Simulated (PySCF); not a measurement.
**C2H9GaO: NMR shifts at several levels of theory**

How much do the NMR shifts of C2H9GaO (`C[O+](C)[GaH3-]`) depend on the level of theory, and what does each level cost?

The runs use PySCF 2.14.0, with density-fitted response routines of our own; the level of theory stands in each step. All values are computed, except where a source is named. Atoms count from 0, in the outputs and in this text.

## 1. The molecule as given

13 atoms, charge 0, multiplicity 1; geometry from: GFN2-xTB. The atoms were then displaced at random by about 0.01 Å, so the start is not that level's minimum.

Bonds of the start (Å): C0–O1 1.39, O1–C2 1.42, O1–Ga3 2.12, C0–H4 1.09, C0–H5 1.12, C0–H6 1.09, C2–H7 1.09, C2–H8 1.06, C2–H9 1.10, Ga3–H10 1.52, Ga3–H11 1.55, Ga3–H12 1.54.

## 2. Relaxing the molecule at PBE0-D3(BJ)/def2-SVP

The job: settings as JSON, then the geometry in Å.

```
{"job": {"xc": "PBE0", "basis": "def2-SVP", "d3": "d3bj", "grid": 1, "shake": 0.01, "kind": "geom"}, "charge": 0, "multiplicity": 1}
C     -0.299160     1.474220     0.031110
O     -0.115440     0.100570    -0.087980
C     -1.301690    -0.668930     0.087880
Ga     1.760700    -0.883260    -0.156100
H     -0.712040     1.750250     1.006340
H     -1.020940     1.849630    -0.745460
H      0.662480     1.969070    -0.117040
H     -1.695750    -0.488370     1.082960
H     -2.024710    -0.422430    -0.653640
H     -0.982540    -1.714350     0.015640
H      2.566930     0.326200    -0.601430
H      1.345580    -1.968300    -1.187450
H      1.822410    -1.341190     1.314840
```

Command:

```
OMP_NUM_THREADS=1 python probes_run.py task.json out
```

This one command runs all jobs of the session in turn.

Standard output:

```text
step   0  E = -2080.86976464  max force = 0.033187
step   1  E = -2080.87311181  max force = 0.007164
step   2  E = -2080.87375828  max force = 0.001717
step   3  E = -2080.87380975  max force = 0.000789
step   4  E = -2080.87384550  max force = 0.001116
step   5  E = -2080.87391053  max force = 0.002478
step   6  E = -2080.87400054  max force = 0.002816
step   7  E = -2080.87416880  max force = 0.004782
step   8  E = -2080.87432235  max force = 0.003645
step   9  E = -2080.87442067  max force = 0.001517
step  10  E = -2080.87447740  max force = 0.000937
step  11  E = -2080.87450205  max force = 0.000685
step  12  E = -2080.87451729  max force = 0.000487
step  13  E = -2080.87452579  max force = 0.000357
optimisation converged
```

Wall time 78 s (1 thread of Arm Neoverse V1, shared host); peak memory 0.51 GiB.

Relaxation path:

| step | energy from step 0 (eV) | largest force component (eV/Å) |
| --- | --- | --- |
| 0 | 0.0000 | 1.7065 |
| 1 | -0.0911 | 0.3684 |
| 2 | -0.1087 | 0.0883 |
| 3 | -0.1101 | 0.0406 |
| 4 | -0.1110 | 0.0574 |
| 5 | -0.1128 | 0.1274 |
| 6 | -0.1153 | 0.1448 |
| 7 | -0.1198 | 0.2459 |
| 8 | -0.1240 | 0.1874 |
| 9 | -0.1267 | 0.0780 |
| 10 | -0.1282 | 0.0482 |
| 11 | -0.1289 | 0.0352 |
| 12 | -0.1293 | 0.0250 |
| 13 | -0.1296 | 0.0184 |

Close pairs (by a distance rule), those that changed most:

```
   bond  before (Å)  after (Å)  change (Å)
Ga3–H10       1.520      1.579      +0.059
Ga3–H12       1.542      1.584      +0.043
  C2–H8       1.065      1.102      +0.038
Ga3–H11       1.553      1.579      +0.025
  C0–H5       1.125      1.102      -0.022
  C0–O1       1.391      1.412      +0.021
 O1–Ga3       2.120      2.139      +0.019
  C2–H7       1.085      1.104      +0.018
```

The end geometry stands in the next job.

| at the end point | value |
| --- | --- |
| point group (found at 0.08 Å tolerance) | C1 |
| rotational constants (GHz, main isotopes) | 8.413, 2.449, 2.021 |
| dipole moment (D) | 4.36 |

## 3. Shielding tensors: PBE0/6-31G*

The job: settings as JSON, then the geometry in Å.

```
{"job": {"kind": "nmr", "xc": "PBE0", "basis": "6-31G*", "pop": true}, "charge": 0, "multiplicity": 1}
C      0.341720     2.213852    -0.482895
O      0.450371     0.847218    -0.822013
C     -0.707013     0.088467    -0.538403
Ga     2.333471    -0.100336    -0.461777
H      0.193825     2.340635     0.603638
H     -0.502838     2.670220    -1.024907
H      1.277465     2.700690    -0.783488
H     -0.926803     0.094440     0.543166
H     -1.568365     0.494782    -1.093142
H     -0.511336    -0.940107    -0.865661
H      3.232222     1.040493    -1.081446
H      2.046087    -1.410827    -1.294240
H      2.208418    -0.177419     1.115842
```

Level: GIAO PBE0/6-31G* NMR shielding, non-relativistic, gas phase.

Standard output:

```text
coarse grid: 45208 points
cycle   1  E = -2080.8983572533  dE = -4.100e-01  |g| = 5.526e-01  |ddm| = 2.937e+00
cycle   2  E = -2080.8638206866  dE =  3.454e-02  |g| = 7.417e-01  |ddm| = 7.508e-01
cycle   3  E = -2080.9413211796  dE = -7.750e-02  |g| = 7.350e-02  |ddm| = 4.821e-01
cycle   4  E = -2080.9421812461  dE = -8.601e-04  |g| = 3.318e-02  |ddm| = 6.395e-02
cycle   5  E = -2080.9423254686  dE = -1.442e-04  |g| = 4.013e-03  |ddm| = 2.073e-02
cycle   6  E = -2080.9423280959  dE = -2.627e-06  |g| = 5.351e-04  |ddm| = 3.630e-03
final grid: 95264 points
cycle   7  E = -2080.9422957771  dE = -4.989e-08  |g| = 4.383e-04  |ddm| = 1.252e-03
cycle   8  E = -2080.9422957741  dE =  2.933e-09  |g| = 4.808e-04  |ddm| = 9.005e-04
cycle   9  E = -2080.9422958272  dE = -5.305e-08  |g| = 7.029e-05  |ddm| = 4.546e-04
cycle  10  E = -2080.9422958280  dE = -7.935e-10  |g| = 1.502e-05  |ddm| = 4.661e-05
converged SCF energy = -2080.9422958280

GIAO shielding tensors (ppm)
atom      isotropic    diamagn.    paramagn.     s11        s22        s33       span
  0 C      134.889     246.007    -111.118    104.255    108.610    191.803     87.548
  1 O      336.431     387.446     -51.014    308.852    343.660    356.782     47.930
  2 C      135.029     249.517    -114.488    104.796    108.463    191.827     87.031
  3 Ga    1619.482    2642.844   -1023.362   1543.407   1606.513   1708.526    165.119
  4 H       28.858      29.243      -0.385     25.447     26.639     34.488      9.041
  5 H       29.004      28.958       0.045     25.404     26.446     35.161      9.756
  6 H       28.155      29.351      -1.196     23.312     27.143     34.009     10.698
  7 H       28.873      30.983      -2.109     25.500     26.644     34.476      8.977
  8 H       29.004      30.527      -1.522     25.382     26.461     35.169      9.787
  9 H       28.176      30.786      -2.610     23.315     27.158     34.056     10.741
 10 H       26.856      29.414      -2.558     19.871     24.346     36.350     16.480
 11 H       26.837      29.556      -2.719     19.881     24.235     36.395     16.514
 12 H       26.852      29.707      -2.855     20.233     24.521     35.802     15.569
```

It took 8.4 s on 1 thread of Arm Neoverse V1, shared host; peak memory 0.53 GiB.

The references, computed at this level on geometries of the same kind, shield at (ppm): ¹H TMS 31.96, ¹³C TMS 194.1, ¹⁷O H2O 324.2, ⁷¹Ga GaH4- 1880. Their shielding less the atom's gives the shift. The references are single molecules in the gas phase, so shifts against H2O, NH3, PH3, H3PO4 or CFCl3 are not on the usual liquid scales and can be off by tens of ppm. Shifts against hydride references such as AlH4− lie on their own scale. Atoms listed in one row are averaged.

| atoms | environment | σ (ppm) | δ (ppm) |
| --- | --- | --- | --- |
| C0, C2 | methyl carbon bonded to O | 135.0 | 59.2 |
| H10, H11, H12 | hydrogen on a Ga bonded to O | 26.85 | 5.11 |
| H4, H5, H6, H7, H8, H9 | hydrogen on a methyl carbon bonded to O | 28.68 | 3.28 |
| O1 | donor oxygen of a Lewis adduct | 336.4 | -12.3 |
| Ga3 | Ga bonded to O, 3 H | 1619 | 260 |

Charges from the same density, by scheme (e):

```
 atoms  Mulliken    IAO  Hirshfeld  ESP fit
C0, C2     -0.27  -0.20       0.00    -0.38
    O1     -0.47  -0.29      -0.06    -0.04
   Ga3     -0.16   0.22       0.20     0.28
```

Mayer bond orders: C0–O1 0.86, O1–C2 0.86, O1–Ga3 0.30.

## 4. Nuclear shieldings: PBE0/def2-SVP

Settings changed since step 3:

```diff
@@ -1,2 +1,2 @@
-{"job": {"kind": "nmr", "xc": "PBE0", "basis": "6-31G*", "pop": true}, "charge": 0, "multiplicity": 1}
+{"job": {"kind": "nmr", "xc": "PBE0", "basis": "def2-SVP", "pop": true}, "charge": 0, "multiplicity": 1}
 C      0.341720     2.213852    -0.482895
```

Level: GIAO PBE0/def2-SVP NMR shielding, non-relativistic, gas phase.

Standard output:

```text
coarse grid: 45208 points
cycle   1  E = -2080.8244681560  dE = -4.352e-01  |g| = 5.350e-01  |ddm| = 3.204e+00
cycle   2  E = -2080.7964301297  dE =  2.804e-02  |g| = 6.924e-01  |ddm| = 7.310e-01
cycle   3  E = -2080.8658953216  dE = -6.947e-02  |g| = 7.721e-02  |ddm| = 4.608e-01
cycle   4  E = -2080.8668766620  dE = -9.813e-04  |g| = 3.274e-02  |ddm| = 6.771e-02
cycle   5  E = -2080.8670219036  dE = -1.452e-04  |g| = 3.848e-03  |ddm| = 2.172e-02
cycle   6  E = -2080.8670244348  dE = -2.531e-06  |g| = 4.589e-04  |ddm| = 3.605e-03
final grid: 95264 points
cycle   7  E = -2080.8670012452  dE = -6.195e-08  |g| = 2.662e-04  |ddm| = 1.137e-03
cycle   8  E = -2080.8670012521  dE = -6.906e-09  |g| = 2.449e-04  |ddm| = 4.585e-04
cycle   9  E = -2080.8670012616  dE = -9.501e-09  |g| = 5.547e-05  |ddm| = 1.930e-04
cycle  10  E = -2080.8670012620  dE = -3.820e-10  |g| = 5.052e-06  |ddm| = 2.965e-05
converged SCF energy = -2080.8670012620

GIAO shielding tensors (ppm)
atom      isotropic    diamagn.    paramagn.     s11        s22        s33       span
  0 C      134.608     243.267    -108.660    102.867    108.501    192.455     89.589
  1 O      342.661     391.942     -49.281    314.590    351.508    361.886     47.296
  2 C      134.758     247.231    -112.473    103.553    108.271    192.450     88.897
  3 Ga    1560.152    2639.000   -1078.848   1474.123   1549.643   1656.690    182.567
  4 H       28.346      30.045      -1.699     24.913     26.094     34.033      9.120
  5 H       28.476      28.588      -0.112     24.879     25.700     34.849      9.970
  6 H       27.601      28.647      -1.047     22.906     26.508     33.387     10.481
  7 H       28.363      32.360      -3.997     24.952     26.115     34.022      9.070
  8 H       28.475      30.739      -2.264     24.852     25.716     34.857     10.004
  9 H       27.625      31.490      -3.865     22.937     26.498     33.441     10.504
 10 H       26.487      29.035      -2.548     19.856     23.932     35.673     15.816
 11 H       26.470      29.350      -2.881     19.873     23.815     35.721     15.848
 12 H       26.490      29.739      -3.249     20.210     24.095     35.164     14.954
```

It took 10 s on 1 thread of Arm Neoverse V1, shared host; peak memory 0.62 GiB.

This run: δ C0 59.0, O1 0.4, Ga3 259, H10 4.86, H4 3.19 ppm (means over like atoms).

## 5. Nuclear shieldings: PBE0/def2-TZVP

Settings changed since step 4:

```diff
@@ -1,2 +1,2 @@
-{"job": {"kind": "nmr", "xc": "PBE0", "basis": "def2-SVP", "pop": true}, "charge": 0, "multiplicity": 1}
+{"job": {"kind": "nmr", "xc": "PBE0", "basis": "def2-TZVP", "pop": true}, "charge": 0, "multiplicity": 1}
 C      0.341720     2.213852    -0.482895
```

Level: GIAO PBE0/def2-TZVP NMR shielding, non-relativistic, gas phase.

Standard output:

```text
coarse grid: 45208 points
cycle   1  E = -2081.2247123526  dE = -3.995e-01  |g| = 7.827e-01  |ddm| = 2.345e+00
cycle   2  E = -2081.1677541898  dE =  5.696e-02  |g| = 1.058e+00  |ddm| = 8.438e-01
cycle   3  E = -2081.2864054649  dE = -1.187e-01  |g| = 9.677e-02  |ddm| = 5.123e-01
cycle   4  E = -2081.2877768051  dE = -1.371e-03  |g| = 4.594e-02  |ddm| = 6.493e-02
cycle   5  E = -2081.2880621600  dE = -2.854e-04  |g| = 5.656e-03  |ddm| = 2.469e-02
cycle   6  E = -2081.2880673224  dE = -5.162e-06  |g| = 7.132e-04  |ddm| = 4.263e-03
final grid: 95264 points
cycle   7  E = -2081.2880207020  dE = -1.244e-07  |g| = 5.482e-04  |ddm| = 2.060e-03
cycle   8  E = -2081.2880206992  dE =  2.795e-09  |g| = 6.641e-04  |ddm| = 8.247e-04
cycle   9  E = -2081.2880207639  dE = -6.471e-08  |g| = 1.179e-04  |ddm| = 4.121e-04
cycle  10  E = -2081.2880207661  dE = -2.128e-09  |g| = 1.858e-05  |ddm| = 6.062e-05
cycle  11  E = -2081.2880207661  dE = -4.184e-11  |g| = 4.736e-06  |ddm| = 1.033e-05
converged SCF energy = -2081.2880207661

GIAO shielding tensors (ppm)
atom      isotropic    diamagn.    paramagn.     s11        s22        s33       span
  0 C      123.841     245.225    -121.385     90.460     95.411    185.651     95.192
  1 O      331.673     381.549     -49.876    301.553    338.384    355.081     53.528
  2 C      124.009     249.655    -125.646     91.203     95.189    185.635     94.432
  3 Ga    1463.757    2640.868   -1177.112   1362.081   1436.554   1592.635    230.554
  4 H       28.291      29.690      -1.399     24.876     26.300     33.696      8.821
  5 H       28.418      28.908      -0.489     24.959     25.764     34.531      9.572
  6 H       27.613      28.909      -1.296     23.157     26.473     33.209     10.051
  7 H       28.303      31.864      -3.561     24.910     26.325     33.673      8.763
  8 H       28.420      30.858      -2.438     24.936     25.784     34.538      9.602
  9 H       27.642      31.055      -3.413     23.192     26.458     33.276     10.084
 10 H       26.583      28.709      -2.126     20.088     24.043     35.618     15.529
 11 H       26.571      28.868      -2.297     20.128     23.924     35.661     15.533
 12 H       26.576      29.193      -2.617     20.512     24.174     35.041     14.529
```

It took 22 s on 1 thread of Arm Neoverse V1, shared host; peak memory 0.94 GiB.

This run: δ C0 62.7, O1 0.9, Ga3 282, H10 4.90, H4 3.37 ppm (means over like atoms).

[end of part 1 of 2]
